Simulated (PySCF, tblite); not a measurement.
# C₂H₁₀GeO₂Si₂: geometry, infrared bands and NMR shifts

What infrared bands and NMR shifts should C₂H₁₀GeO₂Si₂ (`[GeH3][O][Si@H]1CC[SiH2]O1`) show?

Programs: tblite 0.8.0 and PySCF 2.14.0, with density-fitted response routines of our own. Each step states its level of theory. These are calculated values for one molecule in the gas phase, unless marked as measured. Atoms are numbered from 0 throughout.

**1. The starting structure**

17 atoms, charge 0, multiplicity 1; geometry from: force field or distance geometry start.

Bonds of the start (Å): Ge0–O1 1.75, O1–Si2 1.68, Si2–C3 1.86, C3–C4 1.53, C4–Si5 1.85, Si5–O6 1.72, O6–Si2 1.70, Ge0–H7 1.56, Ge0–H8 1.56, Ge0–H9 1.54, Si2–H10 1.47, C3–H11 1.10, C3–H12 1.11, C4–H13 1.11, C4–H14 1.12, Si5–H15 1.47, Si5–H16 1.46.

**2. Relaxing the molecule with GFN2-xTB**

What the job is given:

```
{"job": {"kind": "relax", "xc": "GFN2-xTB", "basis": "xTB"}, "charge": 0, "multiplicity": 1}
Ge    -2.933000    -0.831400     0.291400
O     -1.606000    -1.238800    -0.779200
Si    -0.070400    -0.743800    -0.328900
C      0.392100     0.993800    -0.809000
C      1.725600     1.216400    -0.092300
Si     1.885400    -0.097700     1.206600
O      0.292000    -0.738200     1.328400
H     -4.202400    -0.674200    -0.603100
H     -3.239300    -2.048400     1.223100
H     -2.771500     0.481100     1.080700
H      0.917000    -1.637300    -0.961800
H      0.532100     1.020900    -1.894700
H     -0.371000     1.701000    -0.421100
H      1.758600     2.193000     0.425300
H      2.526800     1.165000    -0.870100
H      2.751000    -1.149300     0.663800
H      2.406200     0.399800     2.479300
```

Launch:

```bash
$ OMP_NUM_THREADS=1 python probes_run.py task.json out
```

One launch serves the whole session: the jobs run in the order shown.

What it wrote:

```text
step      E/eV     max force
  0    -626.58590    2.332
  1    -626.81627    1.431
  2    -626.96019    0.936
  3    -627.03169    0.869
  4    -627.12923    0.677
  5    -627.17424    0.582
  6    -627.21957    0.553
  7    -627.25935    0.535
  8    -627.29710    0.435
  9    -627.32066    0.380
 10    -627.33822    0.338
 11    -627.35561    0.313
 12    -627.37901    0.384
 13    -627.40504    0.377
 14    -627.42171    0.331
 15    -627.43064    0.272
 16    -627.43972    0.262
 17    -627.44963    0.312
 18    -627.45980    0.268
 19    -627.46956    0.231
 20    -627.47943    0.249
 21    -627.48981    0.252
 22    -627.50054    0.271
 23    -627.51047    0.231
 24    -627.51873    0.186
 25    -627.52648    0.184
 26    -627.53417    0.218
 27    -627.54018    0.168
 28    -627.54401    0.134
 29    -627.54691    0.136
 30    -627.54962    0.224
 31    -627.55306    0.235
 32    -627.55641    0.134
 33    -627.55905    0.102
 34    -627.56000    0.093
 35    -627.56127    0.068
 36    -627.56205    0.055
 37    -627.56281    0.058
 38    -627.56332    0.049
 39    -627.56378    0.057
 40    -627.56426    0.061
 41    -627.56482    0.058
 42    -627.56545    0.065
 43    -627.56613    0.070
 44    -627.56679    0.065
 45    -627.56742    0.067
 46    -627.56809    0.084
 47    -627.56890    0.086
 48    -627.56993    0.075
 49    -627.57119    0.074
 50    -627.57248    0.070
 51    -627.57369    0.084
 52    -627.57488    0.083
 53    -627.57608    0.097
 54    -627.57714    0.081
 55    -627.57799    0.069
 56    -627.57867    0.072
 57    -627.57939    0.077
 58    -627.58029    0.086
 59    -627.58115    0.076
 60    -627.58179    0.058
 61    -627.58237    0.061
 62    -627.58313    0.063
 63    -627.58419    0.100
 64    -627.58525    0.098
 65    -627.58594    0.055
 66    -627.58628    0.045
 67    -627.58654    0.054
 68    -627.58687    0.046
 69    -627.58718    0.044
 70    -627.58738    0.029
 71    -627.58748    0.025
 72    -627.58756    0.029
 73    -627.58769    0.028
 74    -627.58785    0.032
 75    -627.58798    0.027
 76    -627.58806    0.021
 77    -627.58812    0.018
 78    -627.58819    0.022
 79    -627.58832    0.031
 80    -627.58848    0.035
 81    -627.58861    0.031
 82    -627.58870    0.025
 83    -627.58877    0.025
 84    -627.58889    0.033
 85    -627.58909    0.045
 86    -627.58937    0.052
 87    -627.58966    0.050
 88    -627.58993    0.041
 89    -627.59021    0.041
 90    -627.59063    0.055
 91    -627.59126    0.065
 92    -627.59202    0.067
 93    -627.59272    0.062
 94    -627.59327    0.057
 95    -627.59380    0.054
 96    -627.59441    0.053
 97    -627.59506    0.064
 98    -627.59548    0.088
 99    -627.59637    0.075
100    -627.59742    0.079
101    -627.59862    0.068
102    -627.59959    0.068
103    -627.60034    0.075
104    -627.60095    0.064
105    -627.60161    0.063
106    -627.60255    0.058
107    -627.60352    0.052
108    -627.60432    0.068
109    -627.60483    0.046
110    -627.60522    0.032
111    -627.60539    0.029
112    -627.60554    0.030
113    -627.60574    0.023
114    -627.60587    0.025
115    -627.60597    0.024
116    -627.60605    0.016
117    -627.60611    0.012
118    -627.60614    0.013
119    -627.60618    0.014
120    -627.60622    0.022
121    -627.60629    0.025
122    -627.60636    0.023
123    -627.60640    0.013
124    -627.60643    0.011
125    -627.60644    0.011
126    -627.60647    0.014
127    -627.60652    0.022
128    -627.60660    0.026
129    -627.60668    0.024
130    -627.60677    0.019
131    -627.60685    0.021
132    -627.60695    0.027
133    -627.60706    0.037
134    -627.60718    0.040
135    -627.60732    0.034
136    -627.60744    0.024
137    -627.60758    0.033
138    -627.60774    0.038
139    -627.60797    0.044
140    -627.60827    0.055
141    -627.60860    0.040
142    -627.60883    0.035
143    -627.60902    0.043
144    -627.60918    0.041
145    -627.60943    0.036
146    -627.60962    0.034
147    -627.60992    0.046
148    -627.61021    0.053
149    -627.61048    0.063
150    -627.61070    0.045
151    -627.61094    0.055
152    -627.61117    0.031
153    -627.61138    0.032
154    -627.61148    0.025
155    -627.61153    0.016
156    -627.61157    0.011
157    -627.61160    0.013
158    -627.61163    0.014
159    -627.61165    0.011
160    -627.61167    0.007
```

Along the way: (not every step is listed)

```
step  energy from step 0 (eV)  largest force (eV/Å)
   0                   0.0000                2.3321
   1                  -0.2304                1.4311
   2                  -0.3743                0.9359
   3                  -0.4458                0.8689
   4                  -0.5433                0.6769
   5                  -0.5883                0.5822
   6                  -0.6337                0.5531
   7                  -0.6735                0.5353
   8                  -0.7112                0.4346
  22                  -0.9146                0.2715
  36                  -0.9761                0.0549
  50                  -0.9866                0.0702
  64                  -0.9993                0.0985
  78                  -1.0023                0.0225
  92                  -1.0061                0.0666
 106                  -1.0166                0.0577
 120                  -1.0203                0.0218
 134                  -1.0213                0.0402
 148                  -1.0243                0.0529
 155                  -1.0256                0.0164
 156                  -1.0257                0.0107
 157                  -1.0257                0.0134
 158                  -1.0257                0.0144
 159                  -1.0258                0.0112
 160                  -1.0258                0.0068
```

Close pairs (by a distance rule), those that changed most:

| bond | before (Å) | after (Å) | change (Å) |
| --- | --- | --- | --- |
| Si5–O6 | 1.722 | 1.637 | -0.085 |
| Ge0–H8 | 1.563 | 1.494 | -0.069 |
| Ge0–H7 | 1.561 | 1.498 | -0.063 |
| Si2–O6 | 1.696 | 1.640 | -0.056 |
| O1–Si2 | 1.675 | 1.620 | -0.055 |
| C4–Si5 | 1.855 | 1.908 | +0.053 |
| Ge0–H9 | 1.540 | 1.501 | -0.039 |
| Si2–C3 | 1.861 | 1.900 | +0.039 |

The final coordinates are the input of the step that follows.

**3. Harmonic vibrations with GFN2-xTB**

What the job is given:

```
{"job": {"kind": "ir", "xc": "GFN2-xTB", "basis": "xTB"}, "charge": 0, "multiplicity": 1}
Ge    -2.843364    -0.911748     0.621018
O     -1.758533    -0.706738    -0.732016
Si    -0.140865    -0.650849    -0.795429
C      0.592146     1.091931    -0.980661
C      1.877507     1.115887    -0.140779
Si     1.610733    -0.067975     1.330963
O      0.457518    -1.031947     0.683347
H     -4.135864    -1.211469    -0.073571
H     -2.356781    -2.037946     1.473874
H     -2.891975     0.387379     1.371635
H      0.276139    -1.678677    -1.738642
H      0.798001     1.378260    -2.011217
H     -0.113457     1.827494    -0.586184
H      2.143197     2.135288     0.139987
H      2.702321     0.738797    -0.749719
H      2.752964    -0.929315     1.614098
H      1.023314     0.563657     2.511772
```

What it wrote:

```text
mode    cm-1     km/mol
  1     -17.7      2.48
  2      33.5      0.61
  3      66.8      0.33
  4      78.2      5.44
  5     137.0      2.21
  6     189.8      5.10
  7     289.4     25.67
  8     335.5     11.86
  9     387.0     10.22
 10     463.0    102.75
 11     482.9     17.38
 12     572.7     61.55
 13     585.8     20.68
 14     599.3    113.79
 15     605.9     62.56
 16     641.2     53.35
 17     679.0     69.13
 18     691.5    193.11
 19     730.8     72.89
 20     739.1    330.79
 21     763.8    159.91
 22     785.3    330.85
 23     791.9    108.20
 24     799.4    274.83
 25     805.9    168.68
 26     821.4    147.52
 27     929.5    376.37
 28     954.1    363.56
 29    1040.9      8.73
 30    1056.0     38.88
 31    1137.5      4.10
 32    1256.9      4.03
 33    1277.8      4.23
 34    1476.6      1.09
 35    1492.4      5.10
 36    1946.1     82.68
 37    2027.3    444.77
 38    2055.5    466.28
 39    2258.8    331.89
 40    2298.0    261.79
 41    2317.3    354.89
 42    2949.7      8.87
 43    2961.9     80.25
 44    2984.9     38.22
 45    2996.3     39.07
```

The strongest bands and the atoms that carry them (share of the mass-weighted mode):

| cm⁻¹ | km/mol | atoms |
| --- | --- | --- |
| 739 | 330.8 | H7 28 %, H8 25 %, H9 23 % |
| 785 | 330.9 | Si2 22 %, C3 18 %, O6 11 % |
| 930 | 376.4 | O6 74 % |
| 954 | 363.6 | O1 62 %, Si2 29 % |
| 2027 | 444.8 | H7 41 %, H9 40 %, H8 18 % |
| 2056 | 466.3 | H8 64 %, H7 34 % |
| 2259 | 331.9 | H16 93 % |
| 2317 | 354.9 | H10 96 % |

**4. NMR shieldings: PBE0/pcSseg-1**

The job, as its differences from that of step 3:

```diff
@@ -1,2 +1,2 @@
-{"job": {"kind": "ir", "xc": "GFN2-xTB", "basis": "xTB"}, "charge": 0, "multiplicity": 1}
+{"job": {"kind": "nmr", "xc": "PBE0", "basis": "pcSseg-1"}, "charge": 0, "multiplicity": 1}
 Ge    -2.843364    -0.911748     0.621018
```

With the program's defaults for keys left out, this is: GIAO PBE0/pcSseg-1 NMR shielding, non-relativistic, gas phase.

What it wrote:

```text
coarse grid: 65680 points
cycle   1  E = -2887.5265606222  dE =  2.575e-01  |g| = 1.372e+00  |ddm| = 3.926e+00
cycle   2  E = -2887.1117925892  dE =  4.148e-01  |g| = 1.989e+00  |ddm| = 2.395e+00
cycle   3  E = -2887.7638217745  dE = -6.520e-01  |g| = 2.671e-01  |ddm| = 1.810e+00
cycle   4  E = -2887.7753881271  dE = -1.157e-02  |g| = 8.533e-02  |ddm| = 2.429e-01
cycle   5  E = -2887.7763992057  dE = -1.011e-03  |g| = 1.977e-02  |ddm| = 7.257e-02
cycle   6  E = -2887.7764728505  dE = -7.364e-05  |g| = 6.766e-03  |ddm| = 2.120e-02
cycle   7  E = -2887.7764792640  dE = -6.414e-06  |g| = 1.953e-03  |ddm| = 5.329e-03
final grid: 135448 points
cycle   8  E = -2887.7764954250  dE =  7.343e-07  |g| = 2.838e-03  |ddm| = 4.032e-03
cycle   9  E = -2887.7764930429  dE =  2.382e-06  |g| = 4.585e-03  |ddm| = 5.255e-03
cycle  10  E = -2887.7764969849  dE = -3.942e-06  |g| = 3.361e-04  |ddm| = 3.218e-03
cycle  11  E = -2887.7764970090  dE = -2.408e-08  |g| = 4.866e-05  |ddm| = 3.499e-04
cycle  12  E = -2887.7764970095  dE = -5.348e-10  |g| = 7.307e-06  |ddm| = 4.612e-05
converged SCF energy = -2887.7764970095

GIAO shielding tensors (ppm)
atom      isotropic    diamagn.    paramagn.     s11        s22        s33       span
  0 Ge    1420.314    2755.897   -1335.583   1316.776   1323.565   1620.602    303.826
  1 O      310.065     403.998     -93.934    265.784    302.727    361.683     95.899
  2 Si     354.086     881.948    -527.862    314.980    359.617    387.661     72.681
  3 C      175.573     257.602     -82.029    167.523    177.787    181.410     13.886
  4 C      177.537     254.156     -76.619    158.970    181.011    192.630     33.660
  5 Si     359.089     881.036    -521.947    313.455    350.637    413.175     99.720
  6 O      262.912     402.511    -139.599    188.636    274.348    325.751    137.114
  7 H       26.778      27.861      -1.083     19.575     22.274     38.487     18.912
  8 H       26.506      28.700      -2.195     19.365     23.522     36.631     17.267
  9 H       26.720      29.676      -2.956     19.587     23.502     37.071     17.484
 10 H       26.629      30.286      -3.657     22.539     24.231     33.115     10.576
 11 H       30.649      31.917      -1.268     25.251     28.823     37.873     12.623
 12 H       31.053      34.546      -3.493     26.415     29.358     37.385     10.970
 13 H       30.560      30.374       0.186     25.465     27.847     38.369     12.904
 14 H       30.655      30.959      -0.304     25.625     28.058     38.284     12.659
 15 H       26.620      29.152      -2.532     23.083     24.216     32.561      9.478
 16 H       26.621      30.332      -3.711     22.709     24.855     32.298      9.589
```

Wall time 71 s (1 thread of Intel Xeon at 2.70GHz, shared host); peak memory 0.87 GiB.

Shifts follow as δ = σ(reference) − σ, with reference shieldings (ppm) from runs at the same level and on the same kind of geometry: ¹H TMS 31.72, ¹³C TMS 186.9, ²⁹Si TMS 349.2, ¹⁷O H2O 336.1, ⁷³Ge GeMe4 1331. The references are single molecules in the gas phase, so shifts against H2O, NH3, PH3, H3PO4 or CFCl3 are not on the usual liquid scales and can be off by tens of ppm. Atoms listed in one row are averaged.

```csv
atoms,environment,σ (ppm),δ (ppm)
C3,sp3 CH2 bonded to Si,175.6,11.4
C4,sp3 CH2 bonded to Si,177.5,9.4
H15,"hydrogen on a silicon bonded to C, O, in a 5-membered ring",26.62,5.10
H16,"hydrogen on a silicon bonded to C, O, in a 5-membered ring",26.62,5.10
H10,"hydrogen on a silicon bonded to C, 2 O, in a 5-membered ring",26.63,5.09
"H7, H8, H9",hydrogen on a germanium bonded to O,26.67,5.05
H13,hydrogen on an sp3 CH2 bonded to Si,30.56,1.16
H11,hydrogen on an sp3 CH2 bonded to Si,30.65,1.07
H14,hydrogen on an sp3 CH2 bonded to Si,30.66,1.06
H12,hydrogen on an sp3 CH2 bonded to Si,31.05,0.66
Ge0,"germanium bonded to O, 3 H",1420,-89
O6,"oxygen bonded to 2 Si, in a 5-membered ring",262.9,73.2
O1,"oxygen bonded to Ge, Si",310.1,26.0
Si2,"silicon bonded to C, 2 O, H, in a 5-membered ring",354.1,-4.9
Si5,"silicon bonded to C, O, 2 H, in a 5-membered ring",359.1,-9.9
```

The run also stored atomic charges by several schemes (e):

```csv
atoms,Mulliken,IAO,Hirshfeld,ESP fit
Ge0,0.54,0.75,0.40,0.49
O1,-0.83,-0.86,-0.33,-0.54
Si2,1.17,1.31,0.45,0.80
C3,-0.57,-0.58,-0.17,-0.33
C4,-0.56,-0.56,-0.16,-0.17
Si5,0.85,1.00,0.41,0.50
O6,-0.75,-0.90,-0.31,-0.47
```

Mayer bond orders: Ge0–O1 0.75, O1–Si2 1.02, Si2–C3 0.89, C3–C4 1.01, C4–Si5 0.91, Si5–O6 0.94, O6–Si2 0.88.

Ring of atoms Si2, C3, C4, Si5, O6: NICS(0) -4.6, NICS(1) -2.8, NICS(1)zz -1.9 ppm (means of both faces).

**5. Results**

```
                                                              quantity                                               value
                             strongest single infrared mode (GFN2-xTB)                               2056 cm⁻¹, 466 km/mol
                                          zero-point energy (GFN2-xTB)                                       69.3 kcal/mol
                                ¹³C shifts against TMS (PBE0/pcSseg-1)                                       11.4, 9.4 ppm
¹H shifts against TMS (PBE0/pcSseg-1, means over atoms taken as alike)  5.10, 5.10, 5.09, 5.05, 1.16, 1.07, 1.06, 0.66 ppm
                             ⁷³Ge shifts against GeMe4 (PBE0/pcSseg-1)                                             -89 ppm
                                ¹⁷O shifts against H2O (PBE0/pcSseg-1)                                      73.2, 26.0 ppm
                               ²⁹Si shifts against TMS (PBE0/pcSseg-1)                                      -4.9, -9.9 ppm
```

What this shows: Over 160 steps the energy fell by 1.026 eV; of the close pairs, Si5–O6 changed most, 1.722 to 1.637 Å. The lowest mode is slightly imaginary (18i cm⁻¹), a soft motion within the noise of the Hessian, so the minimum is not strictly shown. The strongest single mode, at 2056 cm⁻¹, moves mainly H8 and H7. Unscaled tight-binding wavenumbers are off by several per cent, some by more. Its intensities can rank the bands wrongly. At PBE0/pcSseg-1: The largest span, 304 ppm, is at Ge0, where the paramagnetic term is -1336 ppm. Spin-orbit coupling is left out, which matters for shieldings and couplings at and beside the heavy atoms.
